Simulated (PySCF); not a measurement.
# WO₄ (-2): NMR shieldings, part 2 of 2

PySCF 2.14.0. Atoms count from 0. The steps go on from the part before.

## 5. NMR shieldings: B3LYP/pcJ-1 W:dyall-v2z (B3LYP), spin–orbit

What the job is given:

```
{"job": {"kind": "hnmr", "xc": "B3LYP", "basis": {"default": "pcJ-1", "W": "dyall-v2z"}, "rel": "so"}, "charge": -2, "multiplicity": 1}
O     -0.513798    -1.594211    -1.299966
W     -0.040896    -0.167455    -0.324163
O     -1.250408     0.094991     0.972003
O      0.027350     1.282136    -1.375366
O      1.570706    -0.451701     0.407436
```

Level: B3LYP/pcJ-1 W:dyall-v2z GIAO NMR shielding, X2C with spin-orbit coupling, screened-nuclear two-electron part, Gaussian nuclei, gas phase.

The program printed:

```text
spin-free SCF
coarse grid: 29656 points
cycle   1  E = -16443.4227260477  dE =  6.691e-01  |g| = 3.672e+00  |ddm| = 2.400e+00
cycle   2  E = -16429.2534426283  dE =  1.417e+01  |g| = 1.119e+01  |ddm| = 8.029e+00
cycle   3  E = -16445.1047437630  dE = -1.585e+01  |g| = 1.268e+00  |ddm| = 6.454e+00
cycle   4  E = -16445.3304352271  dE = -2.257e-01  |g| = 6.542e-01  |ddm| = 9.057e-01
cycle   5  E = -16445.3501222251  dE = -1.969e-02  |g| = 2.782e-01  |ddm| = 2.612e-01
cycle   6  E = -16445.3635518459  dE = -1.343e-02  |g| = 7.069e-02  |ddm| = 1.387e-01
cycle   7  E = -16445.3641801635  dE = -6.283e-04  |g| = 2.576e-02  |ddm| = 3.199e-02
cycle   8  E = -16445.3642995840  dE = -1.194e-04  |g| = 4.892e-03  |ddm| = 1.515e-02
cycle   9  E = -16445.3643038875  dE = -4.303e-06  |g| = 5.060e-04  |ddm| = 2.690e-03
final grid: 60424 points
cycle  10  E = -16445.3634451758  dE = -1.693e-04  |g| = 5.798e-03  |ddm| = 1.327e-03
cycle  11  E = -16445.3634429569  dE =  2.219e-06  |g| = 4.172e-03  |ddm| = 2.647e-03
cycle  12  E = -16445.3634400739  dE =  2.883e-06  |g| = 6.474e-03  |ddm| = 4.723e-03
cycle  13  E = -16445.3634454564  dE = -5.383e-06  |g| = 4.215e-04  |ddm| = 2.575e-03
cycle  14  E = -16445.3634454848  dE = -2.832e-08  |g| = 2.099e-05  |ddm| = 2.152e-04
cycle  15  E = -16445.3634454848  dE = -8.004e-11  |g| = 7.856e-06  |ddm| = 1.564e-05
converged SCF energy = -16445.3634454848
two-component SCF
cycle   1  E = -16438.0539635273  dE = -1.644e+04  |FDS-SDF| = 4.287e+02
cycle   2  E = -16457.3293599149  dE = -1.928e+01  |FDS-SDF| = 1.138e+00
cycle   3  E = -16457.3317298839  dE = -2.370e-03  |FDS-SDF| = 1.197e-01
cycle   4  E = -16457.3311437833  dE =  5.861e-04  |FDS-SDF| = 1.649e-01
cycle   5  E = -16457.3319794783  dE = -8.357e-04  |FDS-SDF| = 2.722e-02
cycle   6  E = -16457.3320388898  dE = -5.941e-05  |FDS-SDF| = 1.218e-02
cycle   7  E = -16457.3320646818  dE = -2.579e-05  |FDS-SDF| = 1.031e-03
cycle   8  E = -16457.3320652831  dE = -6.013e-07  |FDS-SDF| = 5.079e-04
cycle   9  E = -16457.3320653471  dE = -6.400e-08  |FDS-SDF| = 1.082e-04
cycle  10  E = -16457.3320653515  dE = -4.453e-09  |FDS-SDF| = 3.456e-05
converged, E = -16457.3320653515

Field gradients (au) and densities at the nuclei (bohr^-3)
atom        Vxx        Vyy        Vzz        centre      nuclear mean
  0 O     -0.0276    -0.0297     0.0573        311.415        311.405
  1 W     -0.0126    -0.0205     0.0330    1428688.835    1324699.247
  2 O     -0.0283    -0.0303     0.0585        311.415        311.405
  3 O     -0.0279    -0.0295     0.0574        311.415        311.405
  4 O     -0.0274    -0.0302     0.0576        311.415        311.405
without picture change
  1 W                            0.0381                   3650104.808

Core orbital energies (eV)
atom   shell        mean    spread
  1 W  1s       -69361.045   0.000
  1 W  2s       -11989.974   0.000
  1 W  3s        -2766.298   0.000
  1 W  4s         -569.058   0.000
  1 W  5s          -72.046   0.000
  1 W  2p1/2    -11461.521   0.000
  1 W  2p3/2    -10112.905   0.000
  1 W  3p1/2     -2531.234   0.000
  1 W  3p3/2     -2238.093   0.000
  1 W  4p1/2      -471.292   0.000
  1 W  4p3/2      -403.043   0.000
  1 W  5p1/2       -42.558   0.000
  1 W  5p3/2       -32.701   0.001
  1 W  3d3/2     -1843.152   0.000
  1 W  3d5/2     -1779.659   0.001
  1 W  4d3/2      -242.352   0.000
  1 W  4d5/2      -229.643   0.005
  1 W  4f5/2       -27.428   0.004
  1 W  4f7/2       -25.169   0.011

Shielding tensors (ppm)
atom      isotropic    diamagn.    paramagn.     s11        s22        s33       span
  0 O      -161.07      415.41     -576.48    -275.53    -274.24      66.56     342.08
  1 W      4362.10     7761.97    -3399.87    4356.22    4362.58    4367.50      11.28
  2 O      -161.02      415.69     -576.70    -275.35    -274.20      66.50     341.86
  3 O      -161.08      415.54     -576.63    -275.38    -274.42      66.55     341.92
  4 O      -161.02      415.64     -576.66    -275.71    -273.90      66.55     342.26
```

Wall time 5.2 min (1 thread of Arm Neoverse V2, shared host); peak memory 1.7 GiB.

From this job:

```
                       quantity        value
energy from spin-orbit coupling  -11.9686 Eh
```

## 6. NMR shieldings: BHandHLYP/pcJ-1 W:dyall-v2z (BHandHLYP), spin–orbit

What the job is given:

```
{"job": {"kind": "hnmr", "xc": "BHandHLYP", "basis": {"default": "pcJ-1", "W": "dyall-v2z"}, "rel": "so"}, "charge": -2, "multiplicity": 1}
O     -0.513798    -1.594211    -1.299966
W     -0.040896    -0.167455    -0.324163
O     -1.250408     0.094991     0.972003
O      0.027350     1.282136    -1.375366
O      1.570706    -0.451701     0.407436
```

Method: BHandHLYP/pcJ-1 W:dyall-v2z GIAO NMR shielding, X2C with spin-orbit coupling, screened-nuclear two-electron part, Gaussian nuclei, gas phase.

The program printed:

```text
spin-free SCF
coarse grid: 29656 points
cycle   1  E = -16442.9672101552  dE = -5.724e-02  |g| = 3.238e+00  |ddm| = 2.398e+00
cycle   2  E = -16435.1950693584  dE =  7.772e+00  |g| = 8.767e+00  |ddm| = 5.687e+00
cycle   3  E = -16444.4076763645  dE = -9.213e+00  |g| = 6.749e-01  |ddm| = 4.160e+00
cycle   4  E = -16444.4704093829  dE = -6.273e-02  |g| = 3.562e-01  |ddm| = 4.932e-01
cycle   5  E = -16444.4776195473  dE = -7.210e-03  |g| = 1.125e-01  |ddm| = 1.320e-01
cycle   6  E = -16444.4799854180  dE = -2.366e-03  |g| = 9.859e-03  |ddm| = 7.308e-02
cycle   7  E = -16444.4799999906  dE = -1.457e-05  |g| = 2.513e-03  |ddm| = 5.826e-03
cycle   8  E = -16444.4799997697  dE =  2.210e-07  |g| = 2.612e-03  |ddm| = 2.419e-03
final grid: 60424 points
cycle   9  E = -16444.4794749408  dE = -7.322e-05  |g| = 5.715e-03  |ddm| = 3.898e-03
cycle  10  E = -16444.4794620795  dE =  1.286e-05  |g| = 1.023e-02  |ddm| = 7.429e-03
cycle  11  E = -16444.4794794559  dE = -1.738e-05  |g| = 6.044e-04  |ddm| = 5.111e-03
cycle  12  E = -16444.4794794711  dE = -1.529e-08  |g| = 4.925e-04  |ddm| = 2.382e-04
cycle  13  E = -16444.4794794882  dE = -1.701e-08  |g| = 4.587e-05  |ddm| = 1.702e-04
cycle  14  E = -16444.4794794885  dE = -3.456e-10  |g| = 4.276e-06  |ddm| = 2.724e-05
converged SCF energy = -16444.4794794885
two-component SCF
cycle   1  E = -16437.1748503448  dE = -1.644e+04  |FDS-SDF| = 4.284e+02
cycle   2  E = -16456.4145107241  dE = -1.924e+01  |FDS-SDF| = 2.567e+00
cycle   3  E = -16456.4265123703  dE = -1.200e-02  |FDS-SDF| = 1.017e-01
cycle   4  E = -16456.4267864737  dE = -2.741e-04  |FDS-SDF| = 9.158e-02
cycle   5  E = -16456.4270175120  dE = -2.310e-04  |FDS-SDF| = 1.793e-02
cycle   6  E = -16456.4270817568  dE = -6.424e-05  |FDS-SDF| = 6.518e-03
cycle   7  E = -16456.4271046347  dE = -2.288e-05  |FDS-SDF| = 4.174e-03
cycle   8  E = -16456.4271143494  dE = -9.715e-06  |FDS-SDF| = 1.238e-03
cycle   9  E = -16456.4271154665  dE = -1.117e-06  |FDS-SDF| = 3.175e-04
cycle  10  E = -16456.4271155442  dE = -7.774e-08  |FDS-SDF| = 1.539e-04
cycle  11  E = -16456.4271155636  dE = -1.939e-08  |FDS-SDF| = 5.216e-05
converged, E = -16456.4271155636

Field gradients (au) and densities at the nuclei (bohr^-3)
atom        Vxx        Vyy        Vzz        centre      nuclear mean
  0 O     -0.0363    -0.0384     0.0746        311.065        311.054
  1 W     -0.0128    -0.0208     0.0336    1426865.318    1322921.727
  2 O     -0.0368    -0.0391     0.0759        311.065        311.054
  3 O     -0.0365    -0.0382     0.0747        311.065        311.054
  4 O     -0.0360    -0.0390     0.0750        311.064        311.054
without picture change
  1 W                            0.0387                   3645562.361

Core orbital energies (eV)
atom   shell        mean    spread
  1 W  1s       -69556.725   0.000
  1 W  2s       -12067.108   0.000
  1 W  3s        -2803.783   0.000
  1 W  4s         -587.791   0.000
  1 W  5s          -77.857   0.000
  1 W  2p1/2    -11529.841   0.000
  1 W  2p3/2    -10176.617   0.000
  1 W  3p1/2     -2564.593   0.000
  1 W  3p3/2     -2269.075   0.000
  1 W  4p1/2      -487.875   0.000
  1 W  4p3/2      -418.866   0.000
  1 W  5p1/2       -46.798   0.000
  1 W  5p3/2       -36.712   0.001
  1 W  3d3/2     -1868.305   0.000
  1 W  3d5/2     -1804.331   0.002
  1 W  4d3/2      -254.426   0.000
  1 W  4d5/2      -241.466   0.000
  1 W  4f5/2       -33.273   0.007
  1 W  4f7/2       -30.927   0.010

Shielding tensors (ppm)
atom      isotropic    diamagn.    paramagn.     s11        s22        s33       span
  0 O      -178.70      414.25     -592.95    -319.48    -318.16     101.55     421.02
  1 W      4700.89     7760.00    -3059.11    4694.84    4701.40    4706.44      11.60
  2 O      -178.67      414.51     -593.18    -319.40    -318.10     101.49     420.89
  3 O      -178.72      414.38     -593.10    -319.33    -318.35     101.53     420.86
  4 O      -178.60      414.47     -593.07    -319.64    -317.72     101.56     421.20
```

Wall time 6.8 min (1 thread of Arm Neoverse V2, shared host); peak memory 1.7 GiB.

From this job:

```
                       quantity        value
energy from spin-orbit coupling  -11.9476 Eh
```

## 7. Shieldings side by side

```
                                                        run      W1      O2      O0      O3      O4     time
            step 3, PBE/pcJ-1 W:dyall-v2z (PBE), spin–orbit  4179.1  -134.2  -134.3  -134.3  -134.2     84 s
            step 4, KT2/pcJ-1 W:dyall-v2z (KT2), spin–orbit  4350.4  -121.0  -121.0  -121.1  -121.1     69 s
        step 5, B3LYP/pcJ-1 W:dyall-v2z (B3LYP), spin–orbit  4362.1  -161.0  -161.1  -161.1  -161.0  5.2 min
step 6, BHandHLYP/pcJ-1 W:dyall-v2z (BHandHLYP), spin–orbit  4700.9  -178.7  -178.7  -178.7  -178.6  6.8 min
```

## 8. What came out

What follows sums up all 2 parts.

| quantity | value |
| --- | --- |
| point group | Td |
| rotational constants (main isotopes) | 3.69, 3.69, 3.68 GHz |
| energy from spin-orbit coupling (step 3, PBE/pcJ-1 W:dyall-v2z (PBE), spin–orbit) | -11.9772 Eh |
| shieldings (step 3, PBE/pcJ-1 W:dyall-v2z (PBE), spin–orbit) | O0 -134.3, W1 4179.1, O2 -134.2, O3 -134.3, O4 -134.2 ppm |
| energy from spin-orbit coupling (step 4, KT2/pcJ-1 W:dyall-v2z (KT2), spin–orbit) | -11.9887 Eh |
| shieldings (step 4, KT2/pcJ-1 W:dyall-v2z (KT2), spin–orbit) | O0 -121.0, W1 4350.4, O2 -121.0, O3 -121.1, O4 -121.1 ppm |
| energy from spin-orbit coupling (step 5, B3LYP/pcJ-1 W:dyall-v2z (B3LYP), spin–orbit) | -11.9686 Eh |
| shieldings (step 5, B3LYP/pcJ-1 W:dyall-v2z (B3LYP), spin–orbit) | O0 -161.1, W1 4362.1, O2 -161.0, O3 -161.1, O4 -161.0 ppm |
| energy from spin-orbit coupling (step 6, BHandHLYP/pcJ-1 W:dyall-v2z (BHandHLYP), spin–orbit) | -11.9476 Eh |
| shieldings (step 6, BHandHLYP/pcJ-1 W:dyall-v2z (BHandHLYP), spin–orbit) | O0 -178.7, W1 4700.9, O2 -178.7, O3 -178.7, O4 -178.6 ppm |

What this shows: Over 4 steps the energy fell by 0.014 eV; of the close pairs, W1–O4 changed most, 1.778 to 1.793 Å. No frequency check was run at this level, so the end point may be a saddle. In steps 3, 4, 5, 6 the highest level lies above zero, so the outer electrons are held by the basis. W1 moves most between the runs, by 522 ppm; the labels say what changes from run to run.
